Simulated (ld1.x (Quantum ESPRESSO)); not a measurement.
# Terbium: generating and testing a TM potential, part 2 of 2

Task: generate the file, and judge it by its errors in other configurations, its logarithmic derivatives, its ghosts and its cutoff.

ld1.x (Quantum ESPRESSO) 7.5; PBEsol, scalar-relativistic. Earlier steps stand in the parts before.

### Step 3. Configuration tests

The input, Tb.test.in:

```
 &input
   title='Tb', zed=65., rel=1, dft='PBESOL', iswitch=2,
   config='[Xe] 4f8.5 5d0.5 6s2 6p0'
 /
 &test
   file_pseudo='Tb.UPF', nconf=8,
   configts(1)='4f8.5 5d0.5 6s2 6p0',
   configts(2)='4f9 5d0 6s2 6p0',
   configts(3)='4f9 5d0 6s1 6p0',
   configts(4)='4f9 5d0 6s0 6p0',
   configts(5)='4f9 5d0 6s1.5 6p0',
   configts(6)='4f8 5d0 6s2 6p0',
   configts(7)='4f9 5d0 6s1 6p1',
   configts(8)='4f10 5d0 6s0 6p0'
 /
```

Command:

```sh
$ ld1.x < Tb.test.in > Tb.test.out
```

Tb.test.out, the pseudopotential blocks, each with the warnings that came before it:

```text
     ---------------------- Testing the pseudopotential ----------------------

     Tb
     scalar relativistic calculation

     atomic number is 65.00   valence charge is 11.00
     dft =PBESOL   lsd =0 sic =0 latt =0  beta=0.20 tr2=1.0E-14
     mesh =1263 r(mesh) =  99.54529 xmin = -7.00 dx = 0.01250

     n l     nl             e AE (Ry)        e PS (Ry)    De AE-PS (Ry)
     4 3     4F   1( 8.50)       -0.43661       -0.43660       -0.00001
     3 2     5D   1( 0.50)       -0.13947       -0.13947       -0.00000
     1 0     6S   1( 2.00)       -0.29438       -0.29438        0.00000
     2 1     6P   1( 0.00)       -0.09241       -0.09241        0.00000

     eps = 9.7E-15  iter =  7

     Etot =  -23409.922814 Ry,  -11704.961407 Ha, -318508.225836 eV
     Etotps =  -144.345283 Ry,     -72.172641 Ha,   -1963.917618 eV

     Ekin =     258.652720 Ry,     129.326360 Ha,    3519.149528 eV
     Encl =    -148.548291 Ry,     -74.274145 Ha,   -2021.102460 eV
     Ehrt =      88.961545 Ry,      44.480772 Ha,    1210.383475 eV
     Ecxc =     -79.167945 Ry,     -39.583973 Ha,   -1077.134769 eV
     (Ecc =     -52.567463 Ry,     -26.283731 Ha,    -715.216769 eV)
     Epseu=    -264.243310 Ry,    -132.121655 Ha,   -3595.213392 eV

     ---------------------- End of pseudopotential test ----------------------

     Warning: n=4, l=3 expected 0 nodes, found 1
     ---------------------- Testing the pseudopotential ----------------------

     Tb
     scalar relativistic calculation

     atomic number is 65.00   valence charge is 11.00
     dft =PBESOL   lsd =0 sic =0 latt =0  beta=0.20 tr2=1.0E-14
     mesh =1263 r(mesh) =  99.54529 xmin = -7.00 dx = 0.01250

     n l     nl             e AE (Ry)        e PS (Ry)    De AE-PS (Ry)
     4 3     4F   1( 9.00)       -0.22576       -0.11419       -0.11157  !
     3 2     5D   1( 0.00)       -0.09690       -0.08879       -0.00810  !
     1 0     6S   1( 2.00)       -0.27360       -0.27663        0.00303
     2 1     6P   1( 0.00)       -0.08480       -0.08763        0.00283

     eps = 5.5E-15  iter = 12

     Etot =  -23410.029872 Ry,  -11705.014936 Ha, -318509.682433 eV
     Etotps =  -144.423414 Ry,     -72.211707 Ha,   -1964.980651 eV
     dEtot_ae =      -0.107058 Ry
     dEtot_ps =      -0.078131 Ry,   Delta E=      -0.028926 Ry

     Ekin =     266.171691 Ry,     133.085846 Ha,    3621.450352 eV
     Encl =    -150.632444 Ry,     -75.316222 Ha,   -2049.458805 eV
     Ehrt =      91.879523 Ry,      45.939762 Ha,    1250.084596 eV
     Ecxc =     -79.816355 Ry,     -39.908177 Ha,   -1085.956829 eV
     (Ecc =     -52.567463 Ry,     -26.283731 Ha,    -715.216769 eV)
     Epseu=    -272.025830 Ry,    -136.012915 Ha,   -3701.099964 eV

     ---------------------- End of pseudopotential test ----------------------

     ---------------------- Testing the pseudopotential ----------------------

     Tb
     scalar relativistic calculation

     atomic number is 65.00   valence charge is 11.00
     dft =PBESOL   lsd =0 sic =0 latt =0  beta=0.20 tr2=1.0E-14
     mesh =1263 r(mesh) =  99.54529 xmin = -7.00 dx = 0.01250

     n l     nl             e AE (Ry)        e PS (Ry)    De AE-PS (Ry)
     4 3     4F   1( 9.00)       -0.69342       -0.56897       -0.12445  !
     3 2     5D   1( 0.00)       -0.51242       -0.50077       -0.01165  !
     1 0     6S   1( 1.00)       -0.64166       -0.64515        0.00349
     2 1     6P   1( 0.00)       -0.39401       -0.39849        0.00447

     eps = 4.6E-15  iter = 10

     Etot =  -23409.575763 Ry,  -11704.787881 Ha, -318503.503969 eV
     Etotps =  -143.965951 Ry,     -71.982976 Ha,   -1958.756555 eV
     dEtot_ae =       0.347051 Ry
     dEtot_ps =       0.379331 Ry,   Delta E=      -0.032280 Ry

     Ekin =     266.704798 Ry,     133.352399 Ha,    3628.703641 eV
     Encl =    -145.629950 Ry,     -72.814975 Ha,   -1981.396413 eV
     Ehrt =      87.157782 Ry,      43.578891 Ha,    1185.842032 eV
     Ecxc =     -79.565507 Ry,     -39.782754 Ha,   -1082.543874 eV
     (Ecc =     -52.567463 Ry,     -26.283731 Ha,    -715.216769 eV)
     Epseu=    -272.633074 Ry,    -136.316537 Ha,   -3709.361940 eV

     ---------------------- End of pseudopotential test ----------------------

     ---------------------- Testing the pseudopotential ----------------------

     Tb
     scalar relativistic calculation

     atomic number is 65.00   valence charge is 11.00
     dft =PBESOL   lsd =0 sic =0 latt =0  beta=0.20 tr2=1.0E-14
     mesh =1263 r(mesh) =  99.54529 xmin = -7.00 dx = 0.01250

     n l     nl             e AE (Ry)        e PS (Ry)    De AE-PS (Ry)
     4 3     4F   1( 9.00)       -1.23856       -1.11161       -0.12694  !
     3 2     5D   1( 0.00)       -0.99389       -0.98340       -0.01049  !
     1 0     6S   1( 0.00)       -1.04021       -1.04896        0.00875  !
     2 1     6P   1( 0.00)       -0.72765       -0.73890        0.01125  !

     eps = 9.2E-15  iter =  9

     Etot =  -23408.736860 Ry,  -11704.368430 Ha, -318492.090118 eV
     Etotps =  -143.121862 Ry,     -71.560931 Ha,   -1947.272128 eV
     dEtot_ae =       1.185953 Ry
     dEtot_ps =       1.223421 Ry,   Delta E=      -0.037468 Ry

     Ekin =     267.358940 Ry,     133.679470 Ha,    3637.603695 eV
     Encl =    -139.801220 Ry,     -69.900610 Ha,   -1902.092496 eV
     Ehrt =      82.024020 Ry,      41.012010 Ha,    1115.993650 eV
     Ecxc =     -79.300509 Ry,     -39.650255 Ha,   -1078.938395 eV
     (Ecc =     -52.567463 Ry,     -26.283731 Ha,    -715.216769 eV)
     Epseu=    -273.403093 Ry,    -136.701546 Ha,   -3719.838581 eV

     ---------------------- End of pseudopotential test ----------------------

     ---------------------- Testing the pseudopotential ----------------------

     Tb
     scalar relativistic calculation

     atomic number is 65.00   valence charge is 11.00
     dft =PBESOL   lsd =0 sic =0 latt =0  beta=0.20 tr2=1.0E-14
     mesh =1263 r(mesh) =  99.54529 xmin = -7.00 dx = 0.01250

     n l     nl             e AE (Ry)        e PS (Ry)    De AE-PS (Ry)
     4 3     4F   1( 9.00)       -0.44870       -0.33009       -0.11862  !
     3 2     5D   1( 0.00)       -0.29494       -0.28481       -0.01012  !
     1 0     6S   1( 1.50)       -0.45264       -0.45576        0.00312
     2 1     6P   1( 0.00)       -0.23376       -0.23742        0.00366

     eps = 6.1E-15  iter = 10

     Etot =  -23409.848906 Ry,  -11704.924453 Ha, -318507.220266 eV
     Etotps =  -144.240840 Ry,     -72.120420 Ha,   -1962.496606 eV
     dEtot_ae =       0.073908 Ry
     dEtot_ps =       0.104442 Ry,   Delta E=      -0.030534 Ry

     Ekin =     266.428816 Ry,     133.214408 Ha,    3624.948707 eV
     Encl =    -148.244532 Ry,     -74.122266 Ha,   -2016.969606 eV
     Ehrt =      89.583452 Ry,      44.791726 Ha,    1218.844951 eV
     Ecxc =     -79.694439 Ry,     -39.847220 Ha,   -1084.298083 eV
     (Ecc =     -52.567463 Ry,     -26.283731 Ha,    -715.216769 eV)
     Epseu=    -272.314137 Ry,    -136.157068 Ha,   -3705.022576 eV

     ---------------------- End of pseudopotential test ----------------------

     ---------------------- Testing the pseudopotential ----------------------

     Tb
     scalar relativistic calculation

     atomic number is 65.00   valence charge is 11.00
     dft =PBESOL   lsd =0 sic =0 latt =0  beta=0.20 tr2=1.0E-14
     mesh =1263 r(mesh) =  99.54529 xmin = -7.00 dx = 0.01250

     n l     nl             e AE (Ry)        e PS (Ry)    De AE-PS (Ry)
     4 3     4F   1( 8.00)       -1.30324       -1.47737        0.17413  !
     3 2     5D   1( 0.00)       -0.72415       -0.74559        0.02144  !
     1 0     6S   1( 2.00)       -0.76145       -0.76079       -0.00066
     2 1     6P   1( 0.00)       -0.47066       -0.46283       -0.00782  !

     eps = 9.9E-15  iter = 12

     Etot =  -23409.287514 Ry,  -11704.643757 Ha, -318499.582138 eV
     Etotps =  -143.662691 Ry,     -71.831346 Ha,   -1954.630491 eV
     dEtot_ae =       0.635300 Ry
     dEtot_ps =       0.682591 Ry,   Delta E=      -0.047291 Ry

     Ekin =     248.655085 Ry,     124.327542 Ha,    3383.124775 eV
     Encl =    -139.692658 Ry,     -69.846329 Ha,   -1900.615431 eV
     Ehrt =      79.163855 Ry,      39.581928 Ha,    1077.079119 eV
     Ecxc =     -77.863977 Ry,     -38.931989 Ha,   -1059.393377 eV
     (Ecc =     -52.567463 Ry,     -26.283731 Ha,    -715.216769 eV)
     Epseu=    -253.924996 Ry,    -126.962498 Ha,   -3454.825578 eV

     ---------------------- End of pseudopotential test ----------------------

     ---------------------- Testing the pseudopotential ----------------------

     Tb
     scalar relativistic calculation

     atomic number is 65.00   valence charge is 11.00
     dft =PBESOL   lsd =0 sic =0 latt =0  beta=0.20 tr2=1.0E-14
     mesh =1263 r(mesh) =  99.54529 xmin = -7.00 dx = 0.01250

     n l     nl             e AE (Ry)        e PS (Ry)    De AE-PS (Ry)
     4 3     4F   1( 9.00)       -0.32858       -0.21283       -0.11575  !
     3 2     5D   1( 0.00)       -0.17156       -0.16196       -0.00961  !
     1 0     6S   1( 1.00)       -0.33002       -0.33206        0.00205
     2 1     6P   1( 1.00)       -0.13144       -0.13290        0.00146

     eps = 5.2E-15  iter = 14

     Etot =  -23409.836245 Ry,  -11704.918123 Ha, -318507.048011 eV
     Etotps =  -144.229353 Ry,     -72.114676 Ha,   -1962.340310 eV
     dEtot_ae =       0.086569 Ry
     dEtot_ps =       0.115930 Ry,   Delta E=      -0.029361 Ry

     Ekin =     266.650224 Ry,     133.325112 Ha,    3627.961124 eV
     Encl =    -149.597812 Ry,     -74.798906 Ha,   -2035.381923 eV
     Ehrt =      90.871168 Ry,      45.435584 Ha,    1236.365230 eV
     Ecxc =     -79.748410 Ry,     -39.874205 Ha,   -1085.032395 eV
     (Ecc =     -52.567463 Ry,     -26.283731 Ha,    -715.216769 eV)
     Epseu=    -272.404523 Ry,    -136.202262 Ha,   -3706.252347 eV

     ---------------------- End of pseudopotential test ----------------------

     BEWARE! Errors in PS-KS equations
     Warning: n=1, l=0 expected 0 nodes, found 4
     Warning: n=2, l=1 expected 0 nodes, found 2
     Warning: n=3, l=2 expected 0 nodes, found 3
     ---------------------- Testing the pseudopotential ----------------------

     Tb
     scalar relativistic calculation

     atomic number is 65.00   valence charge is 11.00
     dft =PBESOL   lsd =0 sic =0 latt =0  beta=0.20 tr2=1.0E-14
     mesh =1263 r(mesh) =  99.54529 xmin = -7.00 dx = 0.01250

     n l     nl             e AE (Ry)        e PS (Ry)    De AE-PS (Ry)
     4 3     4F   1(10.00)       -0.26119       -0.07836       -0.18283  !
     3 2     5D   1( 0.00)       -0.34935       -0.34935        0.00000
     1 0     6S   1( 0.00)       -0.52947       -0.52947        0.00000
     2 1     6P   1( 0.00)       -0.31611       -0.31611        0.00000

     eps = 8.4E-23  iter =  4

     Etot =  -23409.452635 Ry,  -11704.726317 Ha, -318501.828725 eV
     Etotps =   -53.351038 Ry,     -26.675519 Ha,    -725.877853 eV
     dEtot_ae =       0.470179 Ry
     dEtot_ps =      90.994244 Ry,   Delta E=     -90.524065 Ry

     Ekin =      -0.783575 Ry,      -0.391788 Ha,     -10.661085 eV
     Encl =       0.000000 Ry,       0.000000 Ha,       0.000000 eV
     Ehrt =       0.000000 Ry,       0.000000 Ha,       0.000000 eV
     Ecxc =     -52.567463 Ry,     -26.283731 Ha,    -715.216769 eV
     (Ecc =     -52.567463 Ry,     -26.283731 Ha,    -715.216769 eV)

     ---------------------- End of pseudopotential test ----------------------
```

1 test gave no usable energy difference (4f10 5d0 6s0 6p0).

The tests as a table, with energies relative to 4f8.5 5d0.5 6s2 6p0. A star marks tests that logged a warning.

| valence configuration | charge | ΔE all-electron (eV) | error AE − PS (meV) |
| --- | --- | --- | --- |
| 4f9 5d0 6s2 6p0 * | 0 | -1.457 | -394 |
| 4f9 5d0 6s1 6p0 | +1 | 4.722 | -439 |
| 4f9 5d0 6s0 6p0 | +2 | 16.136 | -510 |
| 4f9 5d0 6s1.5 6p0 | +0.5 | 1.006 | -415 |
| 4f8 5d0 6s2 6p0 | +1 | 8.644 | -643 |
| 4f9 5d0 6s1 6p1 | 0 | 1.178 | -399 |

### Step 4. Does it scatter like the atom?

Taken from the files of the generation run. The phase is arctan(r·u′/u) with u = r·R, unwrapped, with energies in Ry. A pole is an energy at which the radial function vanishes at the test radius. The pseudo phase is shifted by a multiple of π to meet the all-electron one at the reference energy. Levels narrower than the energy grid can be missing from the poles. The last column is the largest difference on the grid between −1 and +1 Ry.

```tsv
channel	radius (bohr)	reference (Ry)	poles AE	poles PS	window around the reference with phases within 0.05 rad (Ry)	largest difference near zero (rad)
s	4.57	-0.29	0.12, 2.77	0.11, 1.61, 3.98	below 0.6	0.315
p	4.57	-0.09	-1.94, 0.68, 3.55	0.64, 2.74	-1.9 to 1.1	0.025
d	4.57	-0.14	-0.01, 1.82, 4.96	-0.00, 2.33	below 0.3	0.816
f	4.57	-0.44	-0.43, 1.42, 3.68	-0.43, 1.99	below 0.2	0.741
```

Phases (rad) along the scan:

```
E (Ry)    d AE    d PS    f AE    f PS
 -2.00   1.413   1.413   1.426   1.426
 -1.52   1.389   1.389   1.408   1.409
 -1.04   1.346   1.348   1.381   1.383
 -0.56   1.237   1.242   1.333   1.337
 -0.08  -1.379  -1.375  -1.896  -1.880
  0.40  -1.981  -1.909  -2.292  -2.138
  0.88  -3.994  -3.178  -4.323  -3.784
  1.36  -4.589  -4.450  -4.692  -4.530
  1.84  -4.717  -4.633  -4.859  -4.683
  2.32  -4.808  -4.711  -5.552  -4.768
  2.80  -4.975  -4.769  -7.619  -4.864
  3.28  -6.647  -4.838  -7.792  -5.154
  3.76  -7.657  -4.990  -7.864  -7.311
  4.24  -7.779  -6.285  -7.929  -7.703
  4.72  -7.834  -7.597  -8.049  -7.793
```

### Step 5. Cutoff and ghost test in a Bessel basis

This step uses the generator's waves and projectors in a separate script. Basis: spherical Bessel functions vanishing at 20 bohr, q² up to the cutoff; potential fixed at the reference.

All-electron valence levels (Ry): 6s -0.2944, 5d -0.1395, 4f -0.4366, 6p -0.0924. The lowest levels of each channel (Ry) by cutoff; the last column sums, over occupied levels, occupation times the distance from the level at 400 Ry. A positive value at high cutoff is not a bound level.

```
cutoff (Ry)     s #1     d #1     f #1     p #1  Σ f·Δε (mRy)
          8  -0.2937  -0.0709   0.0962  -0.0924        4564.1
         18  -0.2944  -0.1388   0.0962  -0.0924        4528.9
         35  -0.2944  -0.1394   0.0962  -0.0924        4528.6
         55  -0.2944  -0.1395   0.0962  -0.0924        4528.5
         90  -0.2944  -0.1395   0.0962  -0.0924        4528.5
        140  -0.2944  -0.1395  -0.0116  -0.0924        3611.7
        230  -0.2944  -0.1395  -0.4349  -0.0924          14.2
        260  -0.2944  -0.1395  -0.4361  -0.0924           3.7
        400  -0.2944  -0.1395  -0.4365  -0.0924           0.0
```

The sum stays within 10 mRy from 260 Ry and within 1 mRy only somewhere over 300 Ry. The sum leaves out empty levels, which can need more. Ghost test: no level below the all-electron spectrum of its channel (s, d, f, p tested).

### Step 6. Summary of results

What follows sums up all 2 parts.

```
                                                quantity                                            value
               cutoffs for 10 and 1 mRy, occupied levels                           260 Ry and over 300 Ry
                                            bound ghosts                                       none found
                            largest test error (AE − PS)  -643 meV, for 4f8 5d0 6s2 6p0 (1 test unsolved)
largest phase difference near zero energy, channels read                                        0.816 rad
```

**Reading.** By total energies transferability is poor: the largest error is 643 meV on 8.6 eV, for 4f8 5d0 6s2 6p0. Of the tests 1 gave no usable energy difference, which is a warning in itself. It counts as very hard, with 260 Ry needed at the looser tolerance. The tighter tolerance needs over 300 Ry, and converged work needs a cutoff nearer that. The slowest occupied level is 4f: taken alone it needs 260 Ry to come within 1 mRy, against 18 Ry for 5d. It is free of bound ghosts as far as tested. Of the channels read, d scatters worst near zero energy, by up to 0.82 rad. The pseudo curves have a pole with no partner nearby in the atom's: s at 1.61 Ry. 

The calculation behind this took 1.7 s of wall time on one thread of Arm Neoverse V2. The machine was shared, so the time is rough.
